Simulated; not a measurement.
# PbO: one candidate of a structure search, part 2 of 4

Aim: relax a trial structure of PbO and see where it ends.

DFT PBE, scalar-relativistic, plane waves, PAW.

### 4 Final relaxation

The end of the coarse run is made exact in the group found at a tolerance of 0.06 Å and reduced to its primitive cell.

The input, input.yaml:

```yaml
crystal:
  lattice:
    - [-5.3216698824, 5.3216698824, 2.8201828438]
    - [5.3216698824, -5.3216698824, 2.8201828438]
    - [5.3216698824, 5.3216698824, -2.8201828438]
  atoms:
    - { symbol: Pb, position: [0.2546920607, 0.125, 0.6296920607] }
    - { symbol: Pb, position: [0.4953079393, 0.625, 0.3703079393] }
    - { symbol: Pb, position: [0.875, 0.5046920607, 0.1296920607] }
    - { symbol: Pb, position: [0.375, 0.7453079393, 0.8703079393] }
    - { symbol: O, position: [0.875, 0.7918302844, 0.4168302844] }
    - { symbol: O, position: [0.375, 0.4581697156, 0.5831697156] }
    - { symbol: O, position: [0.2081697156, 0.625, 0.0831697156] }
    - { symbol: O, position: [0.5418302844, 0.125, 0.9168302844] }
basis:
  ecutwfc: 420
kpoints:
  mp_grid: { grid: [6, 6, 6] }
hamiltonian:
  xc: pbe
scf:
  occupations: { method: gaussian, width: 0.02 }
output:
  forces: true
  stress: true
  eigenvalues: true
  write_density: true
  write_potential: true
  elf: true
  volumetric_format: npy
relax:
  adjacent_minimum: "off"
  f_tol: 0.01
  max_steps: 80
  cell: { stress_tol: 0.05 }
```

Command:

```bash
> dft run input.yaml --threads 1 --pin off --max-ram 2560MiB --backend cpu --events-out ev --progress --plain --runs-dir out
```

Log:

```text
Warning: RAYON_NUM_THREADS=1 ignored (pool sized by the plan → 1); use --threads N
Engine: dft, aarch64-unknown-linux-gnu
Pseudopotentials: kind: paw
Pseudopotential: Pb, paw, valence charge 14, recommended cutoff 420 eV (normal), Pb.paw
Pseudopotential: O, paw, valence charge 6, recommended cutoff 420 eV (normal), O.paw
Functional definition: PBE
  parameter kappa = 0.804
  parameter beta = 0.06672455060314922
  exchange = pbe_x(kappa = kappa, mu = beta*pi^2/3)
  correlation = pbe_c(beta = beta)
Crystal: 8 atoms, lattice volume = 319.472 Å³
Basis set: ecut = 420 eV, 6233 PW (Γ), exchange–correlation on 108×108×108 points (8 copies of the dense FFT grid, shifted against one another)
Bands: 48, of which v1, the nominal top of the filled ones, is band 40 counted from 1 (39 counted from 0)
Symmetry: 8 space group operations
Space group: I-42d (ITA 122), of the structure as read, at distance tolerance 6.8e-5 Å
k-points: 30 of 216 (time reversal used)
Non-local potential: Pb, projectors of the file, l = 0: 2, l = 1: 2, l = 2: 2, l = 3: 2
Non-local potential: O, projectors of the file, l = 0: 2, l = 1: 2, l = 2: 1
PAW form: soft (Blöchl's): semilocal exchange-correlation on the pseudo side does not see the compensation charge
PAW one-centre angular grid: Pb, 590 points (default); XC on 64 Gauss nodes
PAW one-centre angular grid: O, 110 points (default); XC on 64 Gauss nodes
Initial density: superposition of atomic densities (neutral atoms: chi_scale 0, normalization atom), corrected by the library's trained network
Initial wavefunctions: pseudopotential atomic-orbital guess
Functional: x = pbe(κ = 0.804, μ = 0.2195149727645171), c = pbe(β = 0.06672455060314922)
SCF iter   1: F=—  HF=-49890.542687 eV  |F-HF|=—  |Δ(HF+E_count)|=         —  Δρ=3.59e-3  dr2=5.40e-2  ethr=1.77e-3  ⟨swp⟩=8.3  Hψ=6153  notcnv=0
preconditioner: auto → Resta (q_TF=auto, 2.166 Å⁻¹)  ε∞=2.8  [insulator: Δε(μ)=1.574 eV  Ē_g=13.905 eV  σ=0.020 eV  W_gap=1.00  n_scr=52 (ndim 8)  ℏωp=18.6 eV  f_vac=0.380  D(μ)=0.00/eV (n_scr^D=0)  ε∞_Penn≈2.8]
SCF iter   2: F=—  HF=-49890.543934 eV  |F-HF|=—  |Δ(HF+E_count)|=   1.25e-3  Δρ=3.05e-3  dr2=2.27e-2  ethr=6.75e-5  ⟨swp⟩=2.8  Hψ=2985  notcnv=0  defer=117
SCF iter   3: F=—  HF=-49890.541398 eV  |F-HF|=—  |Δ(HF+E_count)|=   2.54e-3  Δρ=9.10e-4  dr2=3.71e-3  ethr=2.84e-5  ⟨swp⟩=2.0  Hψ=1827  notcnv=0  defer=117
SCF iter   4: F=—  HF=-49890.542995 eV  |F-HF|=—  |Δ(HF+E_count)|=   1.60e-3  Δρ=1.99e-4  dr2=2.99e-4  ethr=4.64e-6  ⟨swp⟩=2.0  Hψ=1919  notcnv=0  defer=117
SCF iter   5: F=—  HF=-49890.543316 eV  |F-HF|=—  |Δ(HF+E_count)|=   3.20e-4  Δρ=6.62e-5  dr2=3.36e-5  ethr=3.74e-7  ⟨swp⟩=2.0  Hψ=1903  notcnv=0  defer=117
SCF iter   6: F=—  HF=-49890.543700 eV  |F-HF|=—  |Δ(HF+E_count)|=   3.85e-4  Δρ=1.62e-5  dr2=1.26e-6  ethr=4.20e-8  ⟨swp⟩=2.0  Hψ=1851  notcnv=0  defer=117
SCF iter   7: F=—  HF=-49890.543702 eV  |F-HF|=—  |Δ(HF+E_count)|=   1.83e-6  Δρ=5.02e-6  dr2=1.25e-7  ethr=1.57e-9  ⟨swp⟩=2.1  Hψ=2370  notcnv=0  defer=117
SCF iter   8: F=-49890.543702 eV  HF=-49890.543702 eV  |F-HF|=1.26e-8  |Δ(HF+E_count)|=   2.25e-7  Δρ=9.51e-7  dr2=4.47e-9  ethr=1.25e-10  ⟨swp⟩=16.5  Hψ=11551  notcnv=0
SCF 1 converged in 8 iterations: F = -49890.543702 eV  dr2 = 4.47e-9
relax step   1: F+E_penalty+E_count = -49890.54370236 eV  Δ(F+E_penalty+E_count) = +0.000e0 eV  max|allowed force component| = 3.790e-2 eV/Å  Δτ_max = 0.0000 Å  P = -0.035 GPa  Ω = 319.472 Å³  (8 SCF iters, dr2 threshold 1.00e-7 eV, accepted)
[... from here on, the SCF cycles and remarks between the steps are left out ...]
relax step   2: F+E_penalty+E_count = -49890.55308524 eV  Δ(F+E_penalty+E_count) = -9.383e-3 eV  max|allowed force component| = 4.115e-2 eV/Å  Δτ_max = 0.0069 Å  P = -0.068 GPa  Ω = 322.244 Å³  energy of the carried Pulay correction = -2.712e-3 eV  (6 SCF iters, dr2 threshold 3.80e-7 eV, accepted)
relax step   3: F+E_penalty+E_count = -49890.54383658 eV  Δ(F+E_penalty+E_count) = +9.249e-3 eV  max|allowed force component| = 4.932e-1 eV/Å  Δτ_max = 0.0659 Å  P = +0.659 GPa  Ω = 329.092 Å³  energy of the carried Pulay correction = -9.312e-3 eV  (7 SCF iters, dr2 threshold 3.35e-7 eV, rejected (line search))
relax step   4: F+E_penalty+E_count = -49890.56779543 eV  Δ(F+E_penalty+E_count) = -1.471e-2 eV  max|allowed force component| = 1.053e-1 eV/Å  Δτ_max = 0.0076 Å  P = -0.116 GPa  Ω = 323.170 Å³  energy of the carried Pulay correction = -3.613e-3 eV  (10 SCF iters, accepted)
relax step   5: F+E_penalty+E_count = -49890.58652273 eV  Δ(F+E_penalty+E_count) = -1.873e-2 eV  max|allowed force component| = 4.744e-2 eV/Å  Δτ_max = 0.0494 Å  P = -0.058 GPa  Ω = 323.530 Å³  energy of the carried Pulay correction = -3.962e-3 eV  (6 SCF iters, dr2 threshold 6.93e-7 eV, accepted)
relax step   6: F+E_penalty+E_count = -49890.61682513 eV  Δ(F+E_penalty+E_count) = -3.030e-2 eV  max|allowed force component| = 2.840e-2 eV/Å  Δτ_max = 0.0405 Å  P = -0.100 GPa  Ω = 316.515 Å³  energy of the carried Pulay correction = +2.920e-3 eV  (7 SCF iters, dr2 threshold 1.53e-7 eV, accepted)
relax step   7: F+E_penalty+E_count = -49890.65774088 eV  Δ(F+E_penalty+E_count) = -4.092e-2 eV  max|allowed force component| = 2.783e-2 eV/Å  Δτ_max = 0.0489 Å  P = -0.246 GPa  Ω = 308.789 Å³  energy of the carried Pulay correction = +1.068e-2 eV  (7 SCF iters, dr2 threshold 1.99e-7 eV, accepted)
relax step   8: F+E_penalty+E_count = -49890.71466791 eV  Δ(F+E_penalty+E_count) = -5.693e-2 eV  max|allowed force component| = 1.961e-2 eV/Å  Δτ_max = 0.0484 Å  P = -0.342 GPa  Ω = 296.731 Å³  energy of the carried Pulay correction = +2.317e-2 eV  (7 SCF iters, dr2 threshold 4.49e-7 eV, accepted)
relax step   9: F+E_penalty+E_count = -49890.77825738 eV  Δ(F+E_penalty+E_count) = -6.359e-2 eV  max|allowed force component| = 1.511e-2 eV/Å  Δτ_max = 0.0452 Å  P = -0.361 GPa  Ω = 282.224 Å³  energy of the carried Pulay correction = +3.887e-2 eV  (7 SCF iters, dr2 threshold 6.54e-7 eV, accepted)
relax step  10: F+E_penalty+E_count = -49890.82468094 eV  Δ(F+E_penalty+E_count) = -4.642e-2 eV  max|allowed force component| = 1.792e-1 eV/Å  Δτ_max = 0.0309 Å  P = +0.646 GPa  Ω = 260.705 Å³  energy of the carried Pulay correction = +6.361e-2 eV  (7 SCF iters, dr2 threshold 5.14e-7 eV, accepted)
relax step  11: F+E_penalty+E_count = -49890.76899356 eV  Δ(F+E_penalty+E_count) = +5.569e-2 eV  max|allowed force component| = 2.939e-1 eV/Å  Δτ_max = 0.0855 Å  P = -0.873 GPa  Ω = 250.625 Å³  energy of the carried Pulay correction = +7.585e-2 eV  (7 SCF iters, dr2 threshold 8.00e-7 eV, rejected (line search))
relax step  12: F+E_penalty+E_count = -49890.83470554 eV  Δ(F+E_penalty+E_count) = -1.002e-2 eV  max|allowed force component| = 2.486e-2 eV/Å  Δτ_max = 0.0227 Å  P = +0.015 GPa  Ω = 261.418 Å³  energy of the carried Pulay correction = +6.276e-2 eV  (10 SCF iters, accepted)
relax step  13: F+E_penalty+E_count = -49890.83562528 eV  Δ(F+E_penalty+E_count) = -9.197e-4 eV  max|allowed force component| = 3.056e-3 eV/Å  Δτ_max = 0.0031 Å  P = -0.014 GPa  Ω = 260.805 Å³  energy of the carried Pulay correction = +6.349e-2 eV  (6 SCF iters, dr2 threshold 3.86e-8 eV, accepted)
relax step  14: F+E_penalty+E_count = -49890.87374059 eV  Δ(F+E_penalty+E_count) = -3.812e-2 eV  max|allowed force component| = 5.016e-3 eV/Å  Δτ_max = 0.0000 Å  P = +0.161 GPa  Ω = 260.805 Å³  stress off target by 3.15e-1 GPa  SCF on the basis re-selected at this cell (its energy is not comparable with the rows above)  (8 SCF iters)
relax step  15: F+E_penalty+E_count = -49890.88164274 eV  Δ(F+E_penalty+E_count) = -7.902e-3 eV  max|allowed force component| = 2.644e-2 eV/Å  Δτ_max = 0.0113 Å  P = +0.166 GPa  Ω = 261.620 Å³  energy of the carried Pulay correction = -1.007e-3 eV  (6 SCF iters, dr2 threshold 2.49e-7 eV, accepted)
relax step  16: F+E_penalty+E_count = -49890.87904234 eV  Δ(F+E_penalty+E_count) = +2.600e-3 eV  max|allowed force component| = 4.951e-3 eV/Å  Δτ_max = 0.0093 Å  P = +0.004 GPa  Ω = 265.013 Å³  energy of the carried Pulay correction = -5.086e-3 eV  (6 SCF iters, dr2 threshold 1.13e-7 eV, accepted)
relax step  17: F+E_penalty+E_count = -49890.88621885 eV  Δ(F+E_penalty+E_count) = -7.177e-3 eV  max|allowed force component| = 5.218e-3 eV/Å  Δτ_max = 0.0000 Å  P = +0.046 GPa  Ω = 265.013 Å³  stress off target by 8.09e-2 GPa  SCF on the basis re-selected at this cell (its energy is not comparable with the rows above)  (7 SCF iters)
relax step  18: F+E_penalty+E_count = -49890.88579171 eV  Δ(F+E_penalty+E_count) = +4.271e-4 eV  max|allowed force component| = 2.080e-3 eV/Å  Δτ_max = 0.0050 Å  P = +0.012 GPa  Ω = 265.866 Å³  energy of the carried Pulay correction = -1.015e-3 eV  (6 SCF iters, dr2 threshold 1.64e-8 eV, accepted)
relax step  19: F+E_penalty+E_count = -49890.88688494 eV  Δ(F+E_penalty+E_count) = -1.093e-3 eV  max|allowed force component| = 2.026e-3 eV/Å  Δτ_max = 0.0000 Å  P = +0.015 GPa  Ω = 265.866 Å³  stress off target by 2.08e-2 GPa  SCF on the basis re-selected at this cell (its energy is not comparable with the rows above)  (6 SCF iters)
basis re-selected at this cell: Δ(F+E_penalty+E_count) = -1.093e-3 eV, ΔP = +0.003 GPa vs the last step (what re-selecting the basis moved, of the pressure what is left beyond the Pulay correction that the steps carried, after the strain that the cell walked since its last selection, with what the two solves' SCF thresholds leave and, on support functions, any second-order correction that the steps lacked; it is no measure of the basis error at this ecutwfc). This SCF's stress stands 2.08e-2 GPa from its target on what of the cell is left free (relax.cell.stress_tol is 5.00e-2 GPa) and its largest allowed force component is 2.03e-3 eV/Å (relax.f_tol is 1.00e-2 eV/Å): within both
WARN: The input density's exchange-correlation potential varies sharply where the density is thin. Do not read a vacuum level from v_tot or v_xc, or from such a field of the output density. On a cell that repeats whose density bears no net charge and no dipole along the vacuum's axis use v_es (v_loc + v_h of the components); under efield.dipole_correction with no amplitude use v_es + v_field, which holds any external_charges[].barrier, or the levels of the report's work_function block, which leave it out; under a non-zero efield.amplitude the vacuum is tilted and has no level; on a cell that repeats and bears such a dipole with no correction it is tilted too, and efield.dipole_correction with no amplitude gives each side of its ramp a level where efield: is served; in a cell that repeats whose density bears a net charge (total_charge, or a fill off its count) it is curved and has none; of a slab under crystal.periodic whose density bears no net charge use v_es, which has a level on each side, short of where the two are joined; of another it falls or rises all the way out and has none; of a slab beside external_charges read slab_vacuum_level instead, which it has where they leave it neutral. The grid or the basis barely resolves most such structure, and the values can differ between equally converged runs; as a rule a tighter scf.convergence.dr2_threshold does not remove it. Where the density itself ripples (under the LDA too) a higher basis.ecutwfc lessens it. The files hold the spikes' plane waves up to the density's cutoff. Files: v_tot and the like, and their columns of v_z.tsv (output.write_potential); v_xc and the like, and their columns of v_comp_z.tsv (output.write_potential_components); where files of the output density stand in their place, no point of their own thin density is over the threshold below, and this is of outcome.potential() and, of a run that writes arrays (npy), the arrays of these names. Measured: with its Gaussian average of σ = 0.25 Å subtracted twice, the exchange-correlation potential is over 0.1 eV at 702 of the grid points where the equally averaged density (valence and model cores) is under 1e-3 e/Å³, and 2.07 eV at the most among them, at an averaged density of 7.6e-4 e/Å³. See output.write_potential in the manual, Limitations
SCF converged after 6 iterations
Free energy (F): -49890.886885 eV
Harris-Foulkes:  -49890.886885 eV  (|F-HF|=2.91e-11)
Internal energy: -49890.886885 eV  (E = F + TS)
E sigma→0 (E₀):  -49890.886885 eV
Fermi energy:    3.896069 eV
--- Per-component energies (eV) ---
  E_band       = -610.726615
  E_kinetic    = 1843.164510
  E_local      = -9125.519497  (includes V_loc(G=0)·N_el)
  E_nonlocal   = 1594.678961
  E_hartree    = 3726.589907
  E_xc         = -1174.089230
  E_vxc        = -899.951641  (∫ρ·V_xc dr)
  E_paw        = -42251.317054  (= ΣΔE_a)
  E_vpaw       = -1476.288188  (= ΣTr[D̂ρ^β])
  E_aug_tail   = 0.009622  (compensation charges beyond the density's cutoff)
  E_ewald      = -4504.404102
  E_smearing   = -0.000000  (= −TS)
  E_closure    = 0.000000  (closes the sum)
  Σ components = -49890.886885   (vs F -49890.886885, Δ=0.00e0)
--- Forces (eV/Å), atoms counted from 1 ---
  atom   1  Pb    -0.00000000     0.00065746     0.00000000
  atom   2  Pb    -0.00000000    -0.00065746     0.00000000
  atom   3  Pb     0.00065746     0.00000000     0.00000000
  atom   4  Pb    -0.00065746    -0.00000000    -0.00000000
  atom   5  O      0.00202618     0.00000000     0.00000000
  atom   6  O     -0.00202618     0.00000000     0.00000000
  atom   7  O      0.00000000    -0.00202618     0.00000000
  atom   8  O     -0.00000000     0.00202618    -0.00000000
  max |Σ_I F_I| component: 8.46e-18 eV/Å
--- Stress (GPa, compression-positive) ---
        0.020817       0.000000       0.000000
        0.000000       0.020817      -0.000000
       -0.000000      -0.000000       0.003621
  P = ⅓ Tr σ = 0.0151 GPa (0.151 kbar)
--- Band table (eV; the first three rows and the last of 30) ---
  k-point 0: bands = ["-14.3566", "-14.3566", "-14.2284", "-14.1398", "-12.9734", "-12.9734", "-12.9049", "-12.9037", "-12.8820", "-12.8820", "-12.8606", "-12.8606", "-12.7946", "-12.7921", "-12.6954", "-12.6892", "-12.6474", "-12.6303", "-12.6155", "-12.6155", "-12.4407", "-12.4033", "-11.1782", "-11.1782", "-4.4618", "-4.4618", "-3.6911", "-3.1282", "0.1785", "0.3413", "0.6181", "1.2196", "1.2196", "1.7717", "1.7717", "2.2044", "2.2542", "2.3772", "2.9328", "2.9328", "5.2171", "5.2171", "5.5194", "6.1963", "7.3474", "7.9356", "8.4684", "8.4684"]
[... 3 lines left out ...]
--- Relaxed structure (16 steps of the walk, 14 accepted, 3 SCFs on fresh bases) ---
  F+E_penalty+E_count = -49890.88688494 eV   max|allowed force component| = 2.026e-3 eV/Å   (the final SCF, on the basis selected at the relaxed cell)
  cell:  # Å, volume = 265.8660 Å³
    - [-5.820979069147877, 5.820979069147877, 1.9616016106837273]
    - [5.820979069147877, -5.820979069147877, 1.9616016106837273]
    - [5.820979069147877, 5.820979069147877, -1.9616016106837273]
  atoms:
    - { symbol: Pb, position: [0.25339822280383145, 0.125, 0.6283982228038314] }
    - { symbol: Pb, position: [0.49660177719616827, 0.625, 0.3716017771961683] }
    - { symbol: Pb, position: [0.875, 0.5033982228038316, 0.12839822280383165] }
    - { symbol: Pb, position: [0.375, 0.7466017771961685, 0.8716017771961685] }
    - { symbol: O, position: [0.8750000000000002, 0.7680687852152823, 0.39306878521528205] }
    - { symbol: O, position: [0.37500000000000006, 0.48193121478471773, 0.6069312147847177] }
    - { symbol: O, position: [0.23193121478471782, 0.625, 0.10693121478471787] }
    - { symbol: O, position: [0.5180687852152821, 0.12499999999999994, 0.8930687852152822] }
```

It took 17 min on 1 thread of Arm Neoverse V1, shared host; peak memory 0.74 GiB.

Step by step:

```csv
step,E - E(step 1) (eV/cell),largest force component (eV/Å),pressure (GPa),volume (Å³)
1,0.0000,0.0379,-0.03,319.47
2,-0.0094,0.0412,-0.07,322.24
3,-0.0001,0.4932,0.66,329.09
4,-0.0241,0.1053,-0.12,323.17
5,-0.0428,0.0474,-0.06,323.53
6,-0.0731,0.0284,-0.10,316.51
7,-0.1140,0.0278,-0.25,308.79
8,-0.1710,0.0196,-0.34,296.73
9,-0.2346,0.0151,-0.36,282.22
10,-0.2810,0.1792,0.65,260.71
11,-0.2253,0.2939,-0.87,250.62
12,-0.2910,0.0249,0.02,261.42
13,-0.2919,0.0031,-0.01,260.81
14,-0.3300,0.0050,0.16,260.81
15,-0.3379,0.0264,0.17,261.62
16,-0.3353,0.0050,0.00,265.01
17,-0.3425,0.0052,0.05,265.01
18,-0.3421,0.0021,0.01,265.87
19,-0.3432,0.0020,0.02,265.87
```

Step 1 is the start. Steps 14, 17, 19 each repeat the geometry before them on a plane-wave basis chosen anew, so the energy can jump there without any move. Steps 3, 11 were tried and not accepted. The walk judges its steps with a correction for the finite basis (Pulay term) that this column leaves out, so accepted steps can climb here and lower ones be refused.

Lengths and angles in the start's conventional setting:

|  | before | after | change |
| --- | --- | --- | --- |
| a (Å) | 10.643 | 11.642 | +9.4 % |
| b (Å) | 10.643 | 11.642 | +9.4 % |
| c (Å) | 5.640 | 3.923 | -30.4 % |
| volume (Å³/atom) | 39.93 | 33.23 | -16.8 % |
| shortest distance (Å) | 2.163 | 2.179 | +0.7 % |
| space group (0.01 Å) | I-42d | I-42d | same |

Forces and stress were held to the start's 8 operations: a distortion of lower symmetry was not tested.

The maps below are laid out on this run's own conventional cell (a, b, c = 11.642, 11.642, 3.923 Å).

Density in a lattice plane of the grid's cell (edges 11.64 and 3.92 Å, at 0.250 of the third edge), which holds Pb and O.

Ten even steps from ' ' (0.01 e/Å³) to '@' (8.79 e/Å³):
```
                                          ....  
    ..**++..                            ==@@++..
      ::::                              ::++--  
                            ....                
              ..++**..    ..++@@==              
                ::::        --++::              
```
Columns run along the first of these edges and rows up along the second, over one cell in 24 and 6 even steps from the bottom left corner. Atoms in the plane (fractional): Pb at (0.88, 0.62), Pb at (0.62, 0.12), O at (0.14, 0.62), O at (0.36, 0.12).

ELF in the same plane.

Values, 6 rows by 12 columns:
```
0.21 0.60 0.70 0.10 0.37 0.33 0.15 0.43 0.22 0.24 0.34 0.46
0.26 0.84 0.62 0.24 0.04 0.02 0.02 0.08 0.06 0.10 0.19 0.09
0.25 0.78 0.80 0.15 0.11 0.10 0.07 0.32 0.13 0.15 0.33 0.30
0.15 0.33 0.37 0.10 0.70 0.60 0.21 0.46 0.34 0.24 0.22 0.43
0.02 0.02 0.04 0.24 0.62 0.84 0.26 0.09 0.18 0.10 0.06 0.08
0.07 0.10 0.11 0.15 0.80 0.78 0.25 0.30 0.33 0.15 0.13 0.32
```
Columns run along the first of these edges and rows up along the second, over one cell in 12 and 6 even steps from the bottom left corner. Atoms in the plane (fractional): Pb at (0.88, 0.62), Pb at (0.62, 0.12), O at (0.14, 0.62), O at (0.36, 0.12).

Both are smooth fields of the valence electrons: close to the nuclei they are not physical.

Maxima of ELF outside the ion cores: 0.85 beside O, off the lines to its neighbours, 0.6 Å from O; 0.85 in the shell around O, 0.6 Å from O; 0.56 beside Pb, off the lines to its neighbours, 1.5 Å from Pb.

### 5 Changing settings: mp_grid.shift [0.5, 0.5, 0.5], scf.algorithm density_mixing

The input, input.yaml:

```yaml
crystal:
  lattice:
    - [-5.8209790691, 5.8209790691, 1.9616016107]
    - [5.8209790691, -5.8209790691, 1.9616016107]
    - [5.8209790691, 5.8209790691, -1.9616016107]
  atoms:
    - { symbol: Pb, position: [0.2533982228, 0.125, 0.6283982228] }
    - { symbol: Pb, position: [0.4966017772, 0.625, 0.3716017772] }
    - { symbol: Pb, position: [0.875, 0.5033982228, 0.1283982228] }
    - { symbol: Pb, position: [0.375, 0.7466017772, 0.8716017772] }
    - { symbol: O, position: [0.875, 0.7680687852, 0.3930687852] }
    - { symbol: O, position: [0.375, 0.4819312148, 0.6069312148] }
    - { symbol: O, position: [0.2319312148, 0.625, 0.1069312148] }
    - { symbol: O, position: [0.5180687852, 0.125, 0.8930687852] }
basis:
  ecutwfc: 420
kpoints:
  mp_grid: { grid: [6, 6, 6], shift: [0.5, 0.5, 0.5] }
hamiltonian:
  xc: pbe
scf:
  occupations: { method: gaussian, width: 0.02 }
  algorithm: density_mixing
output:
  forces: true
  eigenvalues: true
  stress: true
```

Command:

```bash
> dft run input.yaml --threads 1 --pin off --max-ram 2560MiB --backend cpu --events-out ev --progress --plain --runs-dir out
```

Log (excerpt; [...] marks lines left out):

```text
Warning: RAYON_NUM_THREADS=1 ignored (pool sized by the plan → 1); use --threads N
[...]
Pseudopotentials: kind: paw
Pseudopotential: Pb, paw, valence charge 14, recommended cutoff 420 eV (normal), Pb.paw
Pseudopotential: O, paw, valence charge 6, recommended cutoff 420 eV (normal), O.paw
Functional definition: PBE
[...]
Crystal: 8 atoms, lattice volume = 265.866 Å³
[...]
  atom   5  O      0.00199947     0.00000000    -0.00000000
  atom   6  O     -0.00199947     0.00000000    -0.00000000
  atom   7  O      0.00000000    -0.00199947    -0.00000000
  atom   8  O      0.00000000     0.00199947    -0.00000000
[...]
--- Stress (GPa, compression-positive) ---
        0.020765       0.000000       0.000000
        0.000000       0.020765      -0.000000
        0.000000      -0.000000       0.003468
  P = ⅓ Tr σ = 0.0150 GPa (0.150 kbar)
--- Band table (eV; the first three rows and the last of 28) ---
[...]
```

It took 33 s on 1 thread of Arm Neoverse V1, shared host; peak memory 0.55 GiB.

| run | ending | energy change | pressure (GPa) | gap (eV) | force (eV/Å) | cycles | time |
| --- | --- | --- | --- | --- | --- | --- | --- |
| step 4 | converged | 0 | 0.0 | 1.78 | 0.00 | - | 17 min |
| variant | converged | 0.0 meV/atom | 0.0 | 1.79 | 0.00 | 8 | 33 s |


[end of part 2 of 4]
